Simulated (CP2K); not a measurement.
# Si2H4Cl2O (SMILES [SiH3]O[SiH](Cl)Cl): GFN1-xTB

What is the energy difference between two shapes of Si2H4Cl2O at GFN1-xTB? 

Program for the calculation: CP2K 2026.2.

1 further run of the same task is left out (set aside as unsound or not needed).

## (1) The structure to begin with

The species is Si2H4Cl2O (9 atoms), meant as a singlet with charge 0. SMILES: `[SiH3]O[SiH](Cl)Cl`. The coordinates come from a PBE0-D4/def2-TZVP relaxation. This is one conformer, not always the lowest.

Bond lengths: Si1–O2 1.649 Å, O2–Si3 1.607 Å, Si3–Cl4 2.039 Å, Si3–Cl5 2.039 Å, Si1–H6 1.481 Å, Si1–H7 1.483 Å, Si1–H8 1.483 Å, Si3–H9 1.468 Å. Some angles: Si1–O2–Si3 146.6°, O2–Si3–Cl4 110.0°, O2–Si3–Cl5 110.0°, Cl4–Si3–Cl5 108.4°, O2–Si1–H6 107.2°, O2–Si1–H7 109.6°, O2–Si1–H8 109.5°, O2–Si3–H9 109.9°, Cl4–Si3–H9 109.2°, Cl5–Si3–H9 109.2°.

## (2) Energy and gradient at GFN1-xTB

File calc.inp:

```
&GLOBAL
  PROJECT_NAME calc
  RUN_TYPE ENERGY_FORCE
  PRINT_LEVEL MEDIUM
&END GLOBAL

&FORCE_EVAL
  METHOD Quickstep
  &DFT
    CHARGE 0
    MULTIPLICITY 1
    &QS
      METHOD XTB
      EPS_DEFAULT 1.0E-10
      &XTB
        GFN_TYPE 1
        CHECK_ATOMIC_CHARGES F
      &END XTB
    &END QS
    &POISSON
      PERIODIC NONE
      POISSON_SOLVER ANALYTIC
    &END POISSON
    &SCF
      SCF_GUESS ATOMIC
      EPS_SCF 1.0E-07
      MAX_SCF 150
      ADDED_MOS 8
      &DIAGONALIZATION
        ALGORITHM STANDARD
      &END DIAGONALIZATION
      &MIXING
        METHOD BROYDEN_MIXING
        ALPHA 0.2
        NBUFFER 8
      &END MIXING
      &SMEAR ON
        METHOD FERMI_DIRAC
        ELECTRONIC_TEMPERATURE [K] 300
      &END SMEAR
    &END SCF
    &PRINT
      &MOMENTS
        PERIODIC F
        REFERENCE COM
        MAX_MOMENT 1
      &END MOMENTS
      &MO ON
        ENERGIES T
        OCCUPATION_NUMBERS T
        NDIGITS 6
        &EACH
          QS_SCF 0
        &END EACH
        ADD_LAST NUMERIC
      &END MO
      &HIRSHFELD OFF
      &END HIRSHFELD
    &END PRINT
  &END DFT
  &SUBSYS
    &CELL
      ABC [angstrom] 13 11.7 11.1
      PERIODIC NONE
    &END CELL
    &COORD
      Si     5.220750     5.124600     5.318250
      O      6.500850     6.148300     5.138550
      Si     8.096450     6.328000     5.211450
      Cl     8.749350     6.009100     7.116250
      Cl     9.007950     4.978900     3.983750
      H      3.992050     5.909600     5.060250
      H      5.205550     4.585600     6.699850
      H      5.335050     4.013300     4.343050
      H      8.464650     7.686700     4.795450
    &END COORD
  &END SUBSYS
  &PRINT
    &FORCES ON
    &END FORCES
  &END PRINT
&END FORCE_EVAL
```

Launch:

```sh
$ OMP_NUM_THREADS=1 cp2k.psmp -i calc.inp -o calc.out
```

Log:

```text
CP2K| version string:                                       CP2K version 2026.2
[...]
 GLOBAL| Method name                                                        CP2K
[...]
 GLOBAL| Run type                                                   ENERGY_FORCE
[...]
                             - Atoms:                                          9
[...]
                             - Spherical basis functions:                     48
[...]
 Number of electrons:                                                         32
[...]
     1 NoMix/Diag. 0.20E+00    0.0     0.82219830       -19.2479609875 -1.92E+01
[...]
    32 Broy./Diag. 0.20E+00    0.0     0.00000002       -19.3780955914  1.38E-07
  *** SCF run converged in    32 steps ***
[...]
  Fermi energy:                                                -0.21946724485999
[...]
 TB_DIPOLE| Moment [Debye]         -0.27198481       0.25606762      -0.12711951
 TB_DIPOLE| Derivative [a.u.]       0.00000000       0.00000000       0.00000000
[...]
 ENERGY| Total FORCE_EVAL ( QS ) energy [hartree]            -19.378095592277415
 FORCES| Atomic forces [hartree/bohr]
 FORCES|   Atom     x               y               z               |f|
 FORCES|      1 -1.50444347E-02 -3.49010882E-03 -1.34619896E-04   1.54445459E-02
 FORCES|      2 -2.68429928E-02 -1.13888429E-02  8.81206738E-04   2.91723932E-02
 FORCES|      3  4.31705578E-02  6.25804803E-03  1.78425550E-03   4.36582615E-02
 FORCES|      4 -2.21170097E-03  3.09690090E-03 -6.43930266E-03   7.47977507E-03
 FORCES|      5 -2.88807723E-03  6.24200319E-03  2.98471992E-03   7.49747603E-03
 FORCES|      6  8.95986800E-03 -4.62182905E-03  1.60002848E-03   1.02078710E-02
 FORCES|      7  6.54053001E-04  4.32465054E-03 -1.01587636E-02   1.10603284E-02
 FORCES|      8 -2.47779808E-04  8.48609031E-03  7.01821644E-03   1.10150118E-02
 FORCES|      9 -5.54949335E-03 -8.90691222E-03  2.46425903E-03   1.07797279E-02
 FORCES| Sum     4.51028104E-17  1.54390389E-16 -1.69135539E-16
 FORCES| Total atomic force                                       2.33404127E-16
[...]
```

Wall time 1.3 s (1 thread of Intel Xeon Platinum 8259CL at 2.50GHz (Skylake/Cascade Lake), shared host); peak memory 0.2 GiB.

## (3) The distorted shape at the same level

File run.inp:

```
&GLOBAL
 PROJECT run
 RUN_TYPE ENERGY_FORCE
 PRINT_LEVEL MEDIUM
&END GLOBAL
&FORCE_EVAL
 METHOD Quickstep
 &DFT
  CHARGE 0
  MULTIPLICITY 1
  # Quickstep
  &QS
   METHOD XTB
   EPS_DEFAULT 1.0E-10
   &XTB
    GFN_TYPE 1
    CHECK_ATOMIC_CHARGES F
   &END XTB
  &END QS
  &POISSON
   PERIODIC NONE
   POISSON_SOLVER ANALYTIC
  &END POISSON
  &SCF
   SCF_GUESS ATOMIC
   EPS_SCF 1.0E-07
   MAX_SCF 150
   ADDED_MOS 8
   &DIAGONALIZATION
    ALGORITHM STANDARD
   &END DIAGONALIZATION
   &MIXING
    METHOD BROYDEN_MIXING
    ALPHA 0.2
    NBUFFER 8
   &END MIXING
   &SMEAR ON
    METHOD FERMI_DIRAC
    ELECTRONIC_TEMPERATURE [K] 300
   &END SMEAR
  &END SCF
  # extra output
  &PRINT
   &MOMENTS
    PERIODIC F
    REFERENCE COM
    MAX_MOMENT 1
   &END MOMENTS
   &MO ON
    ENERGIES T
    OCCUPATION_NUMBERS T
    NDIGITS 6
    &EACH
     QS_SCF 0
    &END EACH
    ADD_LAST NUMERIC
   &END MO
   &HIRSHFELD OFF
   &END HIRSHFELD
  &END PRINT
 &END DFT
 # structure
 &SUBSYS
  &CELL
   ABC [angstrom] 13.1 11.6 11
   PERIODIC NONE
  &END CELL
  &COORD
   Si     5.357103     5.077478     5.280083
   O      6.608365     6.068006     5.075281
   Si     8.192259     6.274419     5.003984
   Cl     8.863385     5.809212     6.991215
   Cl     9.083023     4.768690     4.008785
   H      4.016977     5.709294     4.994051
   H      5.274400     4.432508     6.714119
   H      5.457681     3.987312     4.236310
   H      8.517732     7.612688     4.685744
  &END COORD
 &END SUBSYS
 # extra output
 &PRINT
  &FORCES ON
  &END FORCES
 &END PRINT
&END FORCE_EVAL
```

Launch:

```sh
$ OMP_NUM_THREADS=1 cp2k.psmp run.inp > run.out
```

Log:

```text
CP2K| version string:                                       CP2K version 2026.2
[...]
 GLOBAL| Method name                                                        CP2K
[...]
 GLOBAL| Run type                                                   ENERGY_FORCE
[...]
                             - Atoms:                                          9
[...]
                             - Spherical basis functions:                     48
[...]
 Number of electrons:                                                         32
[...]
     1 NoMix/Diag. 0.20E+00    0.0     0.81429053       -19.2303538863 -1.92E+01
[...]
    43 Broy./Diag. 0.20E+00    0.0     0.00000010       -19.3602261134  1.68E-07
  *** SCF run converged in    43 steps ***
[...]
  Fermi energy:                                                -0.21984441203202
[...]
 TB_DIPOLE| Moment [Debye]         -0.15544143       0.72709521      -1.37144904
 TB_DIPOLE| Derivative [a.u.]       0.00000000       0.00000000       0.00000000
[...]
 ENERGY| Total FORCE_EVAL ( QS ) energy [hartree]            -19.360226095892074
 FORCES| Atomic forces [hartree/bohr]
 FORCES|   Atom     x               y               z               |f|
 FORCES|      1 -4.27752183E-02 -3.42440052E-02  8.61749548E-03   5.54673996E-02
 FORCES|      2 -2.10560491E-02  4.05526766E-03 -2.31785430E-03   2.15679125E-02
 FORCES|      3  4.71408207E-02 -1.97135503E-02  4.06632304E-02   6.53022155E-02
 FORCES|      4 -7.36972483E-03  1.45766490E-02 -2.20592612E-02   2.74481792E-02
 FORCES|      5 -1.55033314E-04  5.77174421E-03 -1.06188437E-02   1.20870554E-02
 FORCES|      6  1.71921630E-02 -7.32815929E-04  5.11232489E-03   1.79511379E-02
 FORCES|      7  4.86278963E-03  1.48350525E-02 -2.87126331E-02   3.26824235E-02
 FORCES|      8  1.45648070E-03  1.05372520E-02  1.35426290E-02   1.72208541E-02
 FORCES|      9  7.03771601E-04  4.91440605E-03 -4.22708742E-03   6.52034887E-03
 FORCES| Sum    -5.55111512E-17 -2.86229374E-17 -1.46584134E-16
 FORCES| Total atomic force                                       1.59335083E-16
[...]
```

Run time: 1.5 s. Hardware: 1 thread of Intel Xeon Platinum 8259CL at 2.50GHz (Skylake/Cascade Lake), shared host; peak memory 0.2 GiB.

## (4) Summary of results

At GFN1-xTB:

```
                                                  quantity          value
                                 first shape: total energy   -19.37810 Eh
    first shape: dipole moment (from atomic charges alone)         0.39 D
                                  first shape: HOMO energy      -12.35 eV
                                  first shape: LUMO energy       -5.09 eV
                                first shape: HOMO–LUMO gap        7.25 eV
                            first shape: dispersion energy  -10.92 kJ/mol
                     first shape: largest force on an atom     2.245 eV/Å
                             distorted shape: total energy   -19.36023 Eh
distorted shape: dipole moment (from atomic charges alone)         1.56 D
                              distorted shape: HOMO energy      -12.21 eV
                              distorted shape: LUMO energy       -5.10 eV
                            distorted shape: HOMO–LUMO gap        7.11 eV
                        distorted shape: dispersion energy  -10.96 kJ/mol
                 distorted shape: largest force on an atom     3.358 eV/Å
                    energy change with the atoms displaced       0.486 eV
```

With the atoms displaced the energy rises by 0.49 eV (46.9 kJ/mol). The first shape isn't relaxed at this level, so the change isn't measured from a minimum. The largest force (first shape) is 2.24 eV/Å: the shape isn't a stationary point for this species at this level. The dipole (first shape) comes from point charges on the atoms alone, without atomic dipoles, so it is partial. The dipole (distorted shape) comes from point charges on the atoms alone, without atomic dipoles, so it is partial.
